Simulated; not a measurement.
# Li2MnO3: one candidate structure, part 2 of 2

Where does Li2MnO3 go from the start given, ScCo3B2 type (P6/mmm, No. 191)?

DFT PBEsol, scalar-relativistic, plane waves, PAW.

### 3 Relaxing cell and atoms

input.yaml

```yaml
crystal:
  lattice:
    - [4.6278330766, 0.0, 0.0]
    - [-2.3139165383, 4.0078210088, 0.0]
    - [0.0, 0.0, 2.8179703153]
  atoms:
    - { symbol: Li, position: [0.3333333333, 0.6666666667, 0.0] }
    - { symbol: Li, position: [0.6666666667, 0.3333333333, 0.0] }
    - { symbol: Mn, position: [0.0, 0.0, 0.0], spin: 4.82 }
    - { symbol: O, position: [0.5, 0.0, 0.5], spin: 0.35 }
    - { symbol: O, position: [0.5, 0.5, 0.5], spin: 0.35 }
    - { symbol: O, position: [0.0, 0.5, 0.5], spin: 0.35 }
basis:
  ecutwfc: 420
kpoints:
  mp_grid: { grid: [12, 12, 14] }
hamiltonian:
  xc: pbesol
scf:
  occupations: { method: gaussian, width: 0.1 }
output:
  forces: true
  stress: true
  eigenvalues: true
  populations: true
magnetization:
  spin_polarized: true
relax:
  adjacent_minimum: "off"
  f_tol: 0.01
  max_steps: 80
  cell: { stress_tol: 0.05 }
```

On the command line:

```sh
> dft run input.yaml --threads 1 --pin off --max-ram 2560MiB --backend cpu --events-out ev --progress --plain --runs-dir out
```

Output:

```text
Warning: RAYON_NUM_THREADS=1 ignored (pool sized by the plan → 1); use --threads N
Engine: dft, x86_64-unknown-linux-gnu
Pseudopotentials: kind: paw
Pseudopotential: Li, paw, valence charge 3, recommended cutoff 420 eV (normal), Li.paw
Pseudopotential: Mn, paw, valence charge 15, recommended cutoff 420 eV (normal), Mn.paw
Pseudopotential: O, paw, valence charge 6, recommended cutoff 420 eV (normal), O.paw
Functional definition: PBEsol
  exchange = pbesol_x
  correlation = pbesol_c
Crystal: 6 atoms, lattice volume = 52.266 Å³
Basis set: ecut = 420 eV, 987 PW (Γ), exchange–correlation on 64×64×40 points (8 copies of the dense FFT grid, shifted against one another)
Bands: 29, of which v1, the nominal top of the filled ones, is band 20 counted from 1 (19 counted from 0)
Symmetry: 24 space group operations
Space group: P6/mmm (ITA 191), of the structure as read, at distance tolerance 3.7e-5 Å
Magnetic group: BNS 191.233 (UNI 1463), of the structure as read, at distance tolerance 3.7e-5 Å
k-points: 152 of 2016
Non-local potential: Li, projectors of the file, l = 0: 3, l = 1: 2, l = 2: 1
Non-local potential: Mn, projectors of the file, l = 0: 3, l = 1: 2, l = 2: 3, l = 3: 1
Non-local potential: O, projectors of the file, l = 0: 2, l = 1: 2, l = 2: 1
PAW form: soft (Blöchl's): semilocal exchange-correlation on the pseudo side does not see the compensation charge
PAW frozen core: Mn, regenerated for the run's functional, and the local potential with it (the file was generated under x = pbe(κ = 0.804, μ = 0.2195149727645171), c = pbe(β = 0.06672455060314922))
PAW frozen core: O, regenerated for the run's functional, and the local potential with it (the file was generated under x = pbe(κ = 0.804, μ = 0.2195149727645171), c = pbe(β = 0.06672455060314922))
PAW one-centre angular grid: Li, 110 points (default); XC on 64 Gauss nodes
PAW one-centre angular grid: Mn, 590 points (default); XC on 64 Gauss nodes
PAW one-centre angular grid: O, 110 points (default); XC on 64 Gauss nodes
Initial density: superposition of atomic densities (chi_scale 0.1, normalization cell, long waves kept (reshape's long-wave potential 0.08 eV rms))
Starting moments: Σ|m| = 5.87 μB on 4 of 6 sites
Initial wavefunctions: pseudopotential atomic-orbital guess
Functional: x = pbesol(κ = 0.804, μ = 0.12345679012345678), c = pbesol(β = 0.046)
SCF iter   1: F=—  HF=-5956.703611 eV  |F-HF|=—  |Δ(HF+E_count)|=         —  Δρ=1.63e-1 (↑1.21e-1 ↓1.63e-1)  dr2=4.11e1  dr2_m=4.63e-1  M=4.497 μB ∫|m|=4.501 μB  β_m=0.30  ethr=3.10e-3  ⟨swp⟩=5.1  Hψ=33116  notcnv=0  defer=36
Mixer restart at iter 1: flushing history
preconditioner: auto → none  [metal: Δε(μ)=0.004 eV  Ē_g=12.169 eV  σ=0.100 eV  W_gap=0.03  n_scr=8 (ndim 8)  ℏωp=26.7 eV  f_vac=0.000  D(μ)=4.51/eV (n_scr^D=56)  sad-step TF]
SCF iter   2: F=—  HF=-5952.563140 eV  |F-HF|=—  |Δ(HF+E_count)|=    4.14e0  Δρ=6.22e-2 (↑4.61e-2 ↓6.22e-2)  dr2=7.79e0  dr2_m=7.77e-2  M=4.867 μB ∫|m|=4.871 μB  β_m=0.38  ethr=3.10e-3  ⟨swp⟩=3.0  Hψ=20992  notcnv=0  defer=859
SCF iter   3: F=—  HF=-5951.223200 eV  |F-HF|=—  |Δ(HF+E_count)|=    1.34e0  Δρ=2.00e-2 (↑2.00e-2 ↓1.89e-2)  dr2=3.50e-1  dr2_m=1.50e-2  M=5.208 μB ∫|m|=5.212 μB  β_m=0.45  ethr=3.10e-3  ⟨swp⟩=2.9  Hψ=20044  notcnv=0  defer=828
SCF iter   4: F=—  HF=-5952.372969 eV  |F-HF|=—  |Δ(HF+E_count)|=    1.15e0  Δρ=1.86e-2 (↑9.00e-3 ↓1.86e-2)  dr2=3.56e-1  dr2_m=2.55e-2  M=5.340 μB ∫|m|=5.345 μB  β_m=0.59  ethr=8.99e-4  ⟨swp⟩=2.7  Hψ=16523  notcnv=0  defer=799
SCF iter   5: F=—  HF=-5952.867528 eV  |F-HF|=—  |Δ(HF+E_count)|=   4.95e-1  Δρ=1.19e-2 (↑5.50e-3 ↓1.19e-2)  dr2=1.16e-1  dr2_m=2.20e-2  M=5.398 μB ∫|m|=5.403 μB  β_m=0.80  ethr=8.99e-4  ⟨swp⟩=2.8  Hψ=12917  notcnv=0  defer=796
SCF iter   6: F=—  HF=-5953.015092 eV  |F-HF|=—  |Δ(HF+E_count)|=         —  Δρ=3.20e-3 (↑3.20e-3 ↓2.36e-3)  dr2=1.02e-2  dr2_m=3.16e-4  M=5.424 μB ∫|m|=5.429 μB  β_m=0.80  ethr=2.96e-4  ⟨swp⟩=2.3  Hψ=16023  notcnv=0  defer=800
Mixer restart at iter 6: flushing history
SCF iter   7: F=—  HF=-5953.016157 eV  |F-HF|=—  |Δ(HF+E_count)|=   1.06e-3  Δρ=3.82e-3 (↑3.82e-3 ↓2.69e-3)  dr2=1.75e-2  dr2_m=2.98e-4  M=5.418 μB ∫|m|=5.423 μB  β_m=0.80  ethr=2.61e-5  ⟨swp⟩=2.0  Hψ=17741  notcnv=0  defer=826
SCF iter   8: F=—  HF=-5953.011425 eV  |F-HF|=—  |Δ(HF+E_count)|=   4.73e-3  Δρ=1.32e-3 (↑1.32e-3 ↓1.27e-3)  dr2=3.14e-3  dr2_m=4.09e-5  M=5.430 μB ∫|m|=5.435 μB  β_m=0.57  ethr=2.61e-5  ⟨swp⟩=2.0  Hψ=17447  notcnv=0  defer=797
SCF iter   9: F=—  HF=-5953.011112 eV  |F-HF|=—  |Δ(HF+E_count)|=   3.14e-4  Δρ=2.21e-4 (↑2.21e-4 ↓2.17e-4)  dr2=4.11e-5  dr2_m=1.24e-5  M=5.427 μB ∫|m|=5.432 μB  β_m=0.75  ethr=8.06e-6  ⟨swp⟩=2.1  Hψ=12419  notcnv=0  defer=797
SCF iter  10: F=—  HF=-5953.011103 eV  |F-HF|=—  |Δ(HF+E_count)|=   8.28e-6  Δρ=9.02e-5 (↑9.02e-5 ↓6.44e-5)  dr2=3.33e-6  dr2_m=2.48e-6  M=5.428 μB ∫|m|=5.433 μB  β_m=0.82  ethr=1.05e-7  ⟨swp⟩=2.3  Hψ=13094  notcnv=0  defer=802
SCF iter  11: F=—  HF=-5953.011104 eV  |F-HF|=—  |Δ(HF+E_count)|=   4.47e-7  Δρ=2.51e-5 (↑2.02e-5 ↓2.51e-5)  dr2=1.11e-7  dr2_m=2.33e-7  M=5.429 μB ∫|m|=5.434 μB  β_m=0.91  ethr=8.55e-9  ⟨swp⟩=2.1  Hψ=12679  notcnv=0  defer=801
SCF iter  12: F=-5953.011104 eV  HF=-5953.011104 eV  |F-HF|=6.58e-9  |Δ(HF+E_count)|=   3.85e-9  Δρ=4.86e-6 (↑3.93e-6 ↓4.86e-6)  dr2=9.33e-9  dr2_m=6.01e-9  M=5.429 μB ∫|m|=5.435 μB  ethr=2.56e-10  ⟨swp⟩=8.2  Hψ=40681  notcnv=0
SCF 1 converged in 12 iterations: F = -5953.011104 eV  dr2 = 9.33e-9
relax step   1: F+E_penalty+E_count = -5953.01110386 eV  Δ(F+E_penalty+E_count) = +0.000e0 eV  max|allowed force component| = 2.776e-17 eV/Å  Δτ_max = 0.0000 Å  P = -0.552 GPa  Ω = 52.266 Å³  (12 SCF iters, dr2 threshold 1.00e-7 eV, accepted)
Crystal: 6 atoms, lattice volume = 52.216 Å³
Initial density: handed on by an earlier stage of this run
Starting moments: Σ|m| = 5.87 μB on 4 of 6 sites; this step starts from the density that it was given
Initial wavefunctions: those handed on with the density
iter 1 solved again at ethr=1.73e-7 eV; its pass at ethr=3.10e-3 eV (dr2=6.75e-5 eV) is discarded
SCF iter   1: F=—  HF=-5953.012477 eV  |F-HF|=—  |Δ(HF+E_count)|=         —  Δρ=4.51e-4 (↑3.82e-4 ↓4.51e-4)  dr2=9.82e-5  dr2_m=2.68e-5  M=5.427 μB ∫|m|=5.432 μB  β_m=0.65  ethr=1.73e-7  ⟨swp⟩=2.2  Hψ=41327  notcnv=0
preconditioner: auto → none  [metal: Δε(μ)=0.011 eV  Ē_g=12.600 eV  σ=0.100 eV  W_gap=0.06  n_scr=6 (ndim 8)  ℏωp=26.7 eV  f_vac=0.000  D(μ)=1.94/eV (n_scr^D=8)]
SCF iter   2: F=—  HF=-5953.012495 eV  |F-HF|=—  |Δ(HF+E_count)|=   1.86e-5  Δρ=1.31e-4 (↑1.31e-4 ↓1.28e-4)  dr2=8.34e-6  dr2_m=3.63e-6  M=5.428 μB ∫|m|=5.433 μB  β_m=0.57  ethr=1.73e-7  ⟨swp⟩=2.3  Hψ=13867  notcnv=0
SCF iter   3: F=—  HF=-5953.012504 eV  |F-HF|=—  |Δ(HF+E_count)|=   8.38e-6  Δρ=6.13e-5 (↑3.19e-5 ↓6.13e-5)  dr2=1.78e-6  dr2_m=4.94e-7  M=5.428 μB ∫|m|=5.433 μB  β_m=0.52  ethr=2.14e-8  ⟨swp⟩=2.0  Hψ=13596  notcnv=0
SCF iter   4: F=—  HF=-5953.012504 eV  |F-HF|=—  |Δ(HF+E_count)|=   1.62e-7  Δρ=2.91e-5 (↑2.91e-5 ↓2.60e-5)  dr2=6.91e-8  dr2_m=3.24e-7  M=5.428 μB ∫|m|=5.433 μB  β_m=0.74  ethr=4.56e-9  ⟨swp⟩=2.0  Hψ=12375  notcnv=0
SCF iter   5: F=—  HF=-5953.012504 eV  |F-HF|=—  |Δ(HF+E_count)|=   2.91e-7  Δρ=2.43e-5 (↑1.63e-5 ↓2.43e-5)  dr2=7.70e-7  dr2_m=3.46e-8  M=5.428 μB ∫|m|=5.433 μB  β_m=0.70  ethr=1.77e-10  ⟨swp⟩=2.0  Hψ=14762  notcnv=0
SCF iter   6: F=-5953.012504 eV  HF=-5953.012504 eV  |F-HF|=2.87e-9  |Δ(HF+E_count)|=   9.92e-8  Δρ=4.31e-6 (↑4.31e-6 ↓3.44e-6)  dr2=6.39e-9  dr2_m=4.04e-9  M=5.428 μB ∫|m|=5.434 μB  ethr=1.77e-10  ⟨swp⟩=1.1  Hψ=24788  notcnv=0
SCF 2 converged in 6 iterations: F = -5953.012504 eV  dr2 = 6.39e-9
relax step   2: F+E_penalty+E_count = -5953.01250422 eV  Δ(F+E_penalty+E_count) = -1.400e-3 eV  max|allowed force component| = 3.238e-17 eV/Å  Δτ_max = 0.0000 Å  P = -0.409 GPa  Ω = 52.216 Å³  energy of the carried Pulay correction = +3.834e-4 eV  (6 SCF iters, dr2 threshold 6.00e-7 eV, accepted)
Crystal: 6 atoms, lattice volume = 52.115 Å³
iter 1 solved again at ethr=6.96e-8 eV; its pass at ethr=3.10e-3 eV (dr2=2.72e-5 eV) is discarded
SCF iter   1: F=—  HF=-5953.013189 eV  |F-HF|=—  |Δ(HF+E_count)|=         —  Δρ=1.32e-4 (↑1.20e-4 ↓1.32e-4)  dr2=2.94e-5  dr2_m=2.40e-6  M=5.426 μB ∫|m|=5.431 μB  β_m=0.65  ethr=6.96e-8  ⟨swp⟩=2.3  Hψ=38945  notcnv=0
preconditioner: auto → none  [metal: Δε(μ)=0.008 eV  Ē_g=12.612 eV  σ=0.100 eV  W_gap=0.05  n_scr=6 (ndim 8)  ℏωp=26.7 eV  f_vac=0.000  D(μ)=1.93/eV (n_scr^D=8)]
SCF iter   2: F=—  HF=-5953.013196 eV  |F-HF|=—  |Δ(HF+E_count)|=   6.66e-6  Δρ=1.62e-4 (↑1.62e-4 ↓8.65e-5)  dr2=1.99e-5  dr2_m=1.89e-6  M=5.426 μB ∫|m|=5.431 μB  β_m=0.35  ethr=6.96e-8  ⟨swp⟩=2.1  Hψ=14394  notcnv=0
SCF iter   3: F=—  HF=-5953.013190 eV  |F-HF|=—  |Δ(HF+E_count)|=   5.27e-6  Δρ=5.11e-5 (↑4.11e-5 ↓5.11e-5)  dr2=7.01e-7  dr2_m=6.90e-7  M=5.426 μB ∫|m|=5.431 μB  β_m=0.54  ethr=5.09e-8  ⟨swp⟩=2.1  Hψ=12013  notcnv=0
SCF iter   4: F=—  HF=-5953.013193 eV  |F-HF|=—  |Δ(HF+E_count)|=   2.47e-6  Δρ=1.40e-5 (↑1.07e-5 ↓1.40e-5)  dr2=3.91e-8  dr2_m=6.12e-8  M=5.426 μB ∫|m|=5.431 μB  β_m=0.69  ethr=1.80e-9  ⟨swp⟩=2.1  Hψ=13038  notcnv=0
SCF iter   5: F=-5953.013193 eV  HF=-5953.013193 eV  |F-HF|=4.27e-7  |Δ(HF+E_count)|=   2.93e-7  Δρ=2.03e-5 (↑1.14e-5 ↓2.03e-5)  dr2=4.98e-7  dr2_m=4.27e-8  M=5.426 μB ∫|m|=5.431 μB  ethr=1.00e-10  ⟨swp⟩=1.0  Hψ=24784  notcnv=0
SCF 3 converged in 5 iterations: F = -5953.013193 eV  dr2 = 4.98e-7
relax step   3: F+E_penalty+E_count = -5953.01319280 eV  Δ(F+E_penalty+E_count) = -6.886e-4 eV  max|allowed force component| = 1.812e-17 eV/Å  Δτ_max = 0.0000 Å  P = -0.190 GPa  Ω = 52.115 Å³  energy of the carried Pulay correction = +8.606e-4 eV  (5 SCF iters, dr2 threshold 6.00e-7 eV, accepted)
[... 11 lines left out ...]
relax step   4: F+E_penalty+E_count = -5953.01366425 eV  Δ(F+E_penalty+E_count) = -4.714e-4 eV  max|allowed force component| = 4.626e-18 eV/Å  Δτ_max = 0.0000 Å  P = -0.002 GPa  Ω = 52.029 Å³  energy of the carried Pulay correction = +1.278e-3 eV  (7 SCF iters, dr2 threshold 1.08e-7 eV, accepted)
[... 12 lines left out ...]
relax step   5: F+E_penalty+E_count = -5953.01247338 eV  Δ(F+E_penalty+E_count) = +1.191e-3 eV  max|allowed force component| = 1.388e-17 eV/Å  Δτ_max = 0.0000 Å  P = -0.040 GPa  Ω = 52.029 Å³  stress off target by 7.27e-2 GPa  SCF on the basis re-selected at this cell (its energy is not comparable with the rows above)  (8 SCF iters)
[... 11 lines left out ...]
relax step   6: F+E_penalty+E_count = -5953.01256753 eV  Δ(F+E_penalty+E_count) = -9.415e-5 eV  max|allowed force component| = 9.252e-18 eV/Å  Δτ_max = 0.0000 Å  P = -0.001 GPa  Ω = 52.011 Å³  energy of the carried Pulay correction = +9.116e-5 eV  (6 SCF iters, dr2 threshold 1.32e-8 eV, accepted)
iter 1 solved again at ethr=3.85e-9 eV; its pass at ethr=3.10e-3 eV (dr2=1.50e-6 eV) is discarded
SCF iter   1: F=—  HF=-5953.012457 eV  |F-HF|=—  |Δ(HF+E_count)|=         —  Δρ=2.82e-6 (↑2.82e-6 ↓2.79e-6)  dr2=7.88e-9  dr2_m=2.01e-10  M=5.422 μB ∫|m|=5.428 μB  β_m=0.65  ethr=3.85e-9  ⟨swp⟩=3.0  Hψ=58746  notcnv=0
SCF iter   2: F=—  HF=-5953.012457 eV  |F-HF|=—  |Δ(HF+E_count)|=   3.54e-9  Δρ=2.76e-6 (↑2.76e-6 ↓1.84e-6)  dr2=9.91e-9  dr2_m=1.51e-10  M=5.422 μB ∫|m|=5.428 μB  β_m=0.30  ethr=2.02e-11  ⟨swp⟩=2.0  Hψ=13276  notcnv=0
SCF iter   3: F=—  HF=-5953.012457 eV  |F-HF|=—  |Δ(HF+E_count)|=   1.15e-9  Δρ=1.04e-6 (↑1.04e-6 ↓8.73e-7)  dr2=3.47e-10  dr2_m=5.03e-11  M=5.422 μB ∫|m|=5.428 μB  β_m=0.62  ethr=2.02e-11  ⟨swp⟩=2.0  Hψ=11929  notcnv=0
SCF iter   4: F=—  HF=-5953.012457 eV  |F-HF|=—  |Δ(HF+E_count)|=   3.43e-9  Δρ=4.01e-7 (↑4.01e-7 ↓2.15e-7)  dr2=7.67e-11  dr2_m=2.40e-11  M=5.422 μB ∫|m|=5.428 μB  β_m=0.59  ethr=1.00e-12  ⟨swp⟩=2.0  Hψ=12699  notcnv=0
SCF iter   5: F=—  HF=-5953.012457 eV  |F-HF|=—  |Δ(HF+E_count)|=  1.28e-10  Δρ=2.16e-7 (↑1.20e-7 ↓2.16e-7)  dr2=1.53e-11  dr2_m=9.71e-12  M=5.422 μB ∫|m|=5.428 μB  β_m=0.79  ethr=1.00e-12  ⟨swp⟩=1.5  Hψ=9571  notcnv=0
SCF iter   6: F=—  HF=-5953.012457 eV  |F-HF|=—  |Δ(HF+E_count)|=  3.91e-11  Δρ=1.19e-7 (↑3.50e-8 ↓1.19e-7)  dr2=5.02e-12  dr2_m=2.44e-12  M=5.422 μB ∫|m|=5.428 μB  β_m=0.90  ethr=1.00e-12  ⟨swp⟩=1.0  Hψ=8816  notcnv=0
SCF iter   7: F=-5953.012457 eV  HF=-5953.012457 eV  |F-HF|=2.73e-12  |Δ(HF+E_count)|=  5.46e-12  Δρ=6.17e-8 (↑2.45e-8 ↓6.17e-8)  dr2=4.81e-12  dr2_m=3.61e-13  M=5.422 μB ∫|m|=5.428 μB  ethr=1.00e-12  ⟨swp⟩=2.0  Hψ=22448  notcnv=0
SCF 7 converged in 7 iterations: F = -5953.012457 eV  dr2 = 4.81e-12
relax step   7: F+E_penalty+E_count = -5953.01245671 eV  Δ(F+E_penalty+E_count) = +1.108e-4 eV  max|allowed force component| = 1.349e-17 eV/Å  Δτ_max = 0.0000 Å  P = -0.002 GPa  Ω = 52.011 Å³  stress off target by 2.98e-3 GPa  SCF on the basis re-selected at this cell (its energy is not comparable with the rows above)  (7 SCF iters)
basis re-selected at this cell: Δ(F+E_penalty+E_count) = +1.108e-4 eV, ΔP = -0.002 GPa vs the last step (what re-selecting the basis moved, of the pressure what is left beyond the Pulay correction that the steps carried, after the strain that the cell walked since its last selection, with what the two solves' SCF thresholds leave and, on support functions, any second-order correction that the steps lacked; it is no measure of the basis error at this ecutwfc). This SCF's stress stands 2.98e-3 GPa from its target on what of the cell is left free (relax.cell.stress_tol is 5.00e-2 GPa) and its largest allowed force component is 1.35e-17 eV/Å (relax.f_tol is 1.00e-2 eV/Å): within both
SCF converged after 7 iterations
Magnetization: 5.4225 μB (22.2112 up, 16.7888 down)
Absolute magnetization: 5.4278 μB (∫|ρ↑−ρ↓|, with the PAW one-centre terms)
Spin contamination: 0.0126 ħ² per cell (⟨S²⟩ above its minimum at these occupations)
Per-site moments (μB) at R_I (Å): [(0.0013765861378540064, 0.7988722494153537), (0.001376586137853941, 0.7988722494153537), (4.380988104420761, 1.1021422287008082), (0.23969880486411713, 0.7988722494153537), (0.23969880486411682, 0.7988722494153538), (0.23969880486411688, 0.7988722494153537)]
Free energy (F): -5953.012457 eV
Harris-Foulkes:  -5953.012457 eV  (|F-HF|=2.73e-12)
Internal energy: -5953.002793 eV  (E = F + TS)
E sigma→0 (E₀):  -5953.007625 eV
Entropy (-TS):   -0.009663 eV (-1.611 meV/atom)
Fermi energy:    8.003431 eV
--- Per-component energies (eV) ---
  E_band       = -465.763165
  E_kinetic    = 862.374618
  E_local      = -3121.721903  (includes V_loc(G=0)·N_el)
  E_nonlocal   = 336.712714
  E_hartree    = 1171.352352
  E_xc         = -348.330061
  E_vxc        = -447.356147  (∫ρ·V_xc dr)
  E_paw        = -1772.696314  (= ΣΔE_a)
  E_vpaw       = -438.484054  (= ΣTr[D̂ρ^β])
  E_aug_tail   = 0.006928  (compensation charges beyond the density's cutoff)
  E_ewald      = -3080.976642
  E_core_change = 0.275514  (= ΣΔE_core)
  E_smearing   = -0.009663  (= −TS)
  E_closure    = -0.000000  (closes the sum)
  Σ components = -5953.012457   (vs F -5953.012457, Δ=0.00e0)
--- Forces (eV/Å), atoms counted from 1 ---
  atom   1  Li     0.00000000    -0.00000000     0.00000000
  atom   2  Li    -0.00000000     0.00000000     0.00000000
  atom   3  Mn     0.00000000     0.00000000     0.00000000
  atom   4  O      0.00000000     0.00000000     0.00000000
  atom   5  O      0.00000000     0.00000000     0.00000000
  atom   6  O      0.00000000    -0.00000000     0.00000000
  max |Σ_I F_I| component: 2.31e-18 eV/Å
--- Stress (GPa, compression-positive) ---
       -0.002197       0.000000       0.000000
        0.000000      -0.002197       0.000000
        0.000000       0.000000      -0.002984
  P = ⅓ Tr σ = -0.0025 GPa (-0.025 kbar)
--- Band table (eV; the first three rows and the last of 304) ---
  k-point 0 ↑: bands = ["-73.4383", "-42.2990", "-42.2990", "-42.2857", "-34.4608", "-34.3936", "-10.7510", "-8.6579", "-8.6579", "2.3084", "2.8886", "2.8886", "4.0228", "5.3082", "5.3082", "5.3995", "5.7116", "5.7116", "7.1364", "7.1364", "7.6884", "7.7738", "8.2242", "8.2242", "17.0398", "17.0398", "18.6934", "18.6934", "20.0820"]
  k-point 1 ↑: bands = ["-73.4378", "-42.2985", "-42.2985", "-42.2912", "-34.4589", "-34.3922", "-10.7395", "-8.6327", "-8.6327", "2.2858", "2.8894", "2.8894", "4.1085", "5.1525", "5.2590", "5.2590", "5.7304", "5.7304", "7.0401", "7.0401", "7.7837", "7.9132", "8.2409", "8.2409", "16.9153", "16.9153", "18.8856", "18.8856", "20.0259"]
  k-point 2 ↑: bands = ["-73.4364", "-42.3064", "-42.2971", "-42.2971", "-34.4537", "-34.3883", "-10.7070", "-8.5608", "-8.5608", "2.2244", "2.8902", "2.8902", "4.2559", "4.7144", "5.0942", "5.0942", "5.7914", "5.7914", "6.8184", "6.8184", "7.8159", "8.2887", "8.2887", "8.4026", "16.5508", "16.5508", "19.4129", "19.4129", "19.7017"]
  k-point 151 ↓: bands = ["-68.6803", "-37.7698", "-37.5995", "-37.5995", "-34.3970", "-34.3970", "-9.0610", "-9.0610", "-7.7314", "3.8392", "3.8392", "4.2112", "4.5424", "4.7597", "4.7597", "6.7092", "6.7092", "8.2297", "9.5631", "9.5631", "9.5658", "9.5658", "10.0023", "13.9567", "15.1723", "18.0788", "18.0788", "22.6767", "22.6767"]
--- Relaxed structure (5 steps of the walk, 5 accepted, 2 SCFs on fresh bases) ---
  F+E_penalty+E_count = -5953.01245671 eV   max|allowed force component| = 1.349e-17 eV/Å   (the final SCF, on the basis selected at the relaxed cell)
  cell:  # Å, volume = 52.0109 Å³
    - [4.627797181277569, 0.0, 0.0]
    - [-2.3138985906387846, 4.007789922548394, 0.0]
    - [0.0, 0.0, 2.8042418256564097]
  atoms:
    - { symbol: Li, position: [0.3333333333333333, 0.6666666666666667, 0.0] }
    - { symbol: Li, position: [0.6666666666666667, 0.3333333333333333, 0.0] }
    - { symbol: Mn, position: [8.579003877158293e-36, 6.905588192908724e-37, 0.0] }
    - { symbol: O, position: [0.5, -1.2784625993761669e-36, 0.5] }
    - { symbol: O, position: [0.5, 0.5, 0.5] }
    - { symbol: O, position: [0.0, 0.5, 0.5] }
--- Löwdin populations: 6 sites ---
  site symbol       q [e]    m [muB]
     0     Li      2.3008     0.0014
     1     Li      2.3008     0.0014
     2     Mn     13.8440     4.5987
     3      O      6.7609     0.2716
     4      O      6.7609     0.2716
     5      O      6.7609     0.2716
  spilling = 0.006965 (of n_electrons = 39.000000)
```

Run time: 3.3 min. Hardware: 1 thread of Intel Xeon Platinum 8259CL at 2.50GHz (Skylake/Cascade Lake), shared host; peak memory 0.66 GiB.

The steps of the relaxation:

```
step  energy from step 1 (eV/cell)  largest force component (eV/Å)  pressure (GPa)  volume (Å³)
   1                        0.0000                          0.0000           -0.55        52.27
   2                       -0.0014                          0.0000           -0.41        52.22
   3                       -0.0021                          0.0000           -0.19        52.12
   4                       -0.0026                          0.0000            0.00        52.03
   5                       -0.0014                          0.0000           -0.04        52.03
   6                       -0.0015                          0.0000            0.00        52.01
   7                       -0.0014                          0.0000            0.00        52.01
```

Step 1 is the start. Steps 5, 7 each repeat the geometry before them on a plane-wave basis chosen anew, so the energy can jump there without any move.

|  | before | after | change |
| --- | --- | --- | --- |
| a (Å) | 4.628 | 4.628 | 0.0 % |
| b (Å) | 4.628 | 4.628 | 0.0 % |
| c (Å) | 2.818 | 2.804 | -0.5 % |
| volume (Å³/atom) | 8.71 | 8.67 | -0.5 % |
| shortest distance (Å) | 1.942 | 1.937 | -0.3 % |
| space group (0.01 Å) | P6/mmm | P6/mmm | same |

The run keeps the 24 symmetry operations of the start, so it could not have lowered the symmetry.

Site by site:

| atom | moment in the atom's sphere (μB) | Löwdin electrons |
| --- | --- | --- |
| Li1 | 0.00 | 2.30 |
| Li2 | 0.00 | 2.30 |
| Mn3 | 4.38 | 13.84 |
| O4 | 0.24 | 6.76 |
| O5 | 0.24 | 6.76 |
| O6 | 0.24 | 6.76 |

The Löwdin counts miss 0.27 of the 39 electrons, which the atomic orbitals do not span, so they are no charges.

### 4 Results

The summary covers parts 1 to 2. Changes of volume or cell count from the first structure of part 1.

Formation energies count from the elements, computed with the same settings in runs not shown here.

```
                          quantity                                                                       value
                              cell  a = 4.628 Å, b = 4.628 Å, c = 2.804 Å, α = 90.00°, β = 90.00°, γ = 120.00°
                       space group                                                            P6/mmm (No. 191)
                            volume                                                                8.67 Å³/atom
                   gap on the mesh                                                                none (metal)
formation energy from the elements                                                              -0.557 eV/atom
                    largest moment                                                                     4.38 μB
```

The space group stayed P6/mmm, and from the first guess the volume went from 8.71 to 8.67 Å³/atom. With -0.56 eV/atom it lies under the elements, which doesn't yet make it stable against other compounds of them. With one magnetic atom in the cell only ferromagnetic order fits, and no U was applied, so an antiferromagnetic state was not tested. Without a U such compounds often come out metallic though many are antiferromagnetic insulators.
